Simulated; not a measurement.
# K2TaCd6: the cost of one run

Method: DFT PBE, scalar-relativistic, plane waves, PAW.

## (1) Starting point

The structure is cubic, space group Fm-3m (No. 225). Conventional cell: a = 9.636 Å, b = 9.636 Å, c = 9.636 Å, α = 90.00°, β = 90.00°, γ = 90.00°. K (site symmetry -43m) is surrounded by 12 Cd at 3.41 Å. Ta (site symmetry m-3m) is surrounded by 6 Cd at 2.31 Å. Cd (site symmetry 4mm) is surrounded by 1 Ta at 2.31 Å.

Coordinates:

```
CELL_PARAMETERS angstrom
0.00000 4.81823 4.81823
4.81823 0.00000 4.81823
4.81823 4.81823 0.00000
ATOMIC_POSITIONS crystal
K 0.25000 0.25000 0.25000
K 0.75000 0.75000 0.75000
Ta 0.00000 0.00000 0.00000
Cd 0.76000 0.24000 0.24000
Cd 0.24000 0.76000 0.24000
Cd 0.24000 0.76000 0.76000
Cd 0.76000 0.24000 0.76000
Cd 0.24000 0.24000 0.76000
Cd 0.76000 0.76000 0.24000
```

The cell is invented: species swapped into a database cell of Rb2ZrCl6 (Fm-3m, No. 225), with K on the Rb sites, Ta on the Zr sites and Cd on the Cl sites. Its size is a rough estimate.

## (2) The guess as it stands, on a coarse mesh

Input file input.yaml:

```yaml
crystal:
  lattice:
    - [0.0, 4.8182277, 4.8182277]
    - [4.8182277, 0.0, 4.8182277]
    - [4.8182277, 4.8182277, 0.0]
  atoms:
    - { symbol: K, position: [0.25, 0.25, 0.25] }
    - { symbol: K, position: [0.75, 0.75, 0.75] }
    - { symbol: Ta, position: [0.0, 0.0, 0.0] }
    - { symbol: Cd, position: [0.76000001, 0.23999999, 0.23999999] }
    - { symbol: Cd, position: [0.23999999, 0.76000001, 0.23999999] }
    - { symbol: Cd, position: [0.23999999, 0.76000001, 0.76000001] }
    - { symbol: Cd, position: [0.76000001, 0.23999999, 0.76000001] }
    - { symbol: Cd, position: [0.23999999, 0.23999999, 0.76000001] }
    - { symbol: Cd, position: [0.76000001, 0.76000001, 0.23999999] }
basis:
  ecutwfc: 420
kpoints:
  mp_grid: { grid: [4, 4, 4] }
hamiltonian:
  xc: pbe
scf:
  occupations: { method: gaussian, width: 0.1 }
  lower_state_search: "off"
output:
  forces: true
  stress: true
  eigenvalues: true
```

Started as:

```
$ dft run input.yaml --threads 1 --pin off --max-ram 2560MiB --backend cpu --events-out ev --progress --plain --runs-dir out
```

Q: Estimate wall time and peak memory on 1 thread of Intel Xeon at 2.80GHz (Skylake/Cascade Lake), shared host.

About 9.3 s, with a peak of 0.61 GiB.
